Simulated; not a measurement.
Below is the output of a Python script on the program through its Python package that makes a ladder of methods at one geometry of C3H7BO, SMILES BC(C)C=O. Write a script that gives it. Use (for the species named): CAM-B3LYP, def2-SVP basis, multiplicity 1. The script varies functional: cam_b3lyp, blyp, r2scan0, hse06, lc_wpbe, pbe0.

```xyz
12

B    -0.9418    0.6064    1.0288
C     0.2675    0.2868    0.1050
C     0.5354   -1.2097    0.1370
C     0.1180    0.7642   -1.3101
O    -0.8377    0.2580   -2.0126
H    -0.8732    1.4201    1.9184
H    -2.0212    0.1801    0.7891
H     1.1884    0.8501    0.5089
H     1.4617   -1.4232   -0.4322
H     0.7914   -1.5275    1.2164
H    -0.3052   -1.8003   -0.2075
H     0.6937    1.5399   -1.7071
```

```console
$ python methods_c3h7bo.py
functional    E (Ha)        dipole (D)   HOMO (eV)  LUMO (eV)
cam_b3lyp     -218.258882     2.792      -8.821     -0.794
blyp          -218.280078     2.543      -5.537     -2.818
r2scan0       -218.218009     2.913      -7.653     -1.830
hse06         -218.101381     2.803      -6.977     -2.368
lc_wpbe       -218.235993     2.850     -10.151      0.455
pbe0          -218.113856     2.805      -7.385     -1.979
```

The script that was run (others could print the same):

Script `methods_c3h7bo.py`:
```python
# -*- coding: utf-8 -*-
from pathlib import Path
import argparse

import dft as az
from ase import Atoms
import numpy as np

parser = argparse.ArgumentParser(description="One geometry of C3H7BO, method by method.")
parser.add_argument("--basis-set", default="def2-SVP", help="Gaussian basis set")
args = parser.parse_args()

atoms = Atoms(["B", "C", "C", "C", "O", "H", "H", "H", "H", "H", "H", "H"], positions=[
    (-0.9418, 0.6064, 1.0288),
    (0.2675, 0.2868, 0.105),
    (0.5354, -1.2097, 0.137),
    (0.118, 0.7642, -1.3101),
    (-0.8377, 0.258, -2.0126),
    (-0.8732, 1.4201, 1.9184),
    (-2.0212, 0.1801, 0.7891),
    (1.1884, 0.8501, 0.5089),
    (1.4617, -1.4232, -0.4322),
    (0.7914, -1.5275, 1.2164),
    (-0.3052, -1.8003, -0.2075),
    (0.6937, 1.5399, -1.7071),
])
system = az.Crystal.molecule_from_ase(atoms)

model = system.calculation().basis(gaussian=args.basis_set)

print("functional    E (Ha)        dipole (D)   HOMO (eV)  LUMO (eV)")
for name in ["cam_b3lyp", "blyp", "r2scan0", "hse06", "lc_wpbe", "pbe0"]:
    r = model.functional(name).forces().orbitals().run(threads=1, backend="cpu", runs_dir="runs").report
    lines = Path(r["orbitals_path"]).read_text().splitlines()
    field_of = lambda key: [line.split("=")[1].strip() for line in lines if line.startswith(key)]
    orbitals = [(27.211386 * float(e), s, float(n)) for e, s, n in zip(field_of("Ene="), field_of("Spin="), field_of("Occup="))]
    homo = max(e for e, _, n in orbitals if n > 0.5)
    lumo = min(e for e, _, n in orbitals if n < 0.5)
    dipole = 4.803205 * np.linalg.norm(r["charge_distribution"]["dipole_moment_e_ang"])
    print(f"{name:10s} {r['free_energy_ev'] / 27.211386246:14.6f} {dipole:9.3f} {homo:11.3f} {lumo:10.3f}")
```

Notes:
- Total energies depend on the basis set; only differences at equal settings carry meaning.
- The geometry is a force-field or estimated start, not a minimum of this method, and the basis set is short of its limit. A lower total doesn't mark the better method: functionals have no common bound, and MP2 and coupled cluster aren't variational.
- Levels such as HOMO and LUMO are orbital energies: with these approximate functionals they aren't the ionisation energy and electron affinity, and their gap isn't the fundamental gap.
- hse06 follows the composition of plane-wave codes, whose totals differ by tens of mHa, up to about 0.1 Ha, from the form usual in Gaussian-basis programs (wpbeh).
- The whole script took 31 s on 1 thread of Arm Neoverse V1, on a shared host, peak memory 0.3 GiB.
